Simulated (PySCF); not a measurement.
# C2H4LaO2 (La(H2CO)23+): the cost of one run

Method: B3LYP, La lcecp-1-SVP with ECP46, O def2-SVP, C def2-SVP, H def2-SVP; scalar-relativistic core potentials, no spin–orbit coupling; program: PySCF 2.14.0.

3 further runs of the same task are left out: 1 for a known fault of the program, 2 that didn't finish.

## (1) The starting structure

9 atoms, charge 3, spin multiplicity 1.

Bond lengths: La1–O2 2.321 Å, La1–O6 2.321 Å, O2–C3 1.253 Å, C3–H4 1.110 Å, C3–H5 1.110 Å, O6–C7 1.253 Å, C7–H8 1.110 Å, C7–H9 1.110 Å. Angles: O2–La1–O6 180.0°, La1–O2–C3 180.0°, O2–C3–H4 120.0°, O2–C3–H5 120.0°, H4–C3–H5 120.1°, La1–O6–C7 180.0°, O6–C7–H8 120.0°, O6–C7–H9 120.0°, H8–C7–H9 120.1°.

Coordinates:

```
La    0.00000    0.00000    0.00000
O     0.00000    0.00000    2.32149
C     0.00000    0.00000    3.57425
H     0.68431    0.67574    4.12865
H    -0.68431   -0.67574    4.12865
O     0.00000    0.00000   -2.32149
C     0.00000    0.00000   -3.57425
H     0.68431   -0.67574   -4.12865
H    -0.68431    0.67574   -4.12865
```

Formal oxidation states: La +3. The 4f shell is empty and lies in the core potential. An earlier session relaxed this geometry at B3LYP, La lcecp-1-SVP with ECP46, O def2-SVP, C def2-SVP, H def2-SVP (singlet, point group D2d).

Its energy there is -259.339730 Eh.

## (2) Atoms moved at random, σ = 0.06 Å

Input file run.py (the lines that set the calculation):

```python
mol = gto.M(atom='''
La    -0.07267    -0.00894     0.04200
O      0.03970     0.02749     2.25697
C     -0.04118    -0.01716     3.54193
H      0.75145     0.64181     4.09412
H     -0.74159    -0.78480     4.16737
O     -0.02741     0.12564    -2.32104
C      0.03484    -0.00497    -3.51835
H      0.73153    -0.58992    -4.14184
H     -0.67466     0.61085    -4.12115''',
    basis={'La': 'lcecp-1-SVP', 'O': 'def2-SVP', 'C': 'def2-SVP', 'H': 'def2-SVP'},
    ecp={'La': 'lcecp-1-SVP'},
    charge=3, spin=0)
mf = dft.RKS(mol, xc='B3LYP')
mf.grids.atom_grid = (50, 194)  # f atoms: unpruned, at least (60, 302)
mf = mf.density_fit()  # fitting sets: La AutoAux, O def2-universal-JKFIT, C def2-universal-JKFIT, H def2-universal-JKFIT
mf.conv_tol = 1e-08; mf.max_cycle = 55
mf.kernel(dm0)  # dm0: the density of the relaxed state
```

Command:

```
OMP_NUM_THREADS=2 python run.py
```

**Question.** How long does this run take on 2 threads of Arm Neoverse V1, shared host?

About 4.8 s.
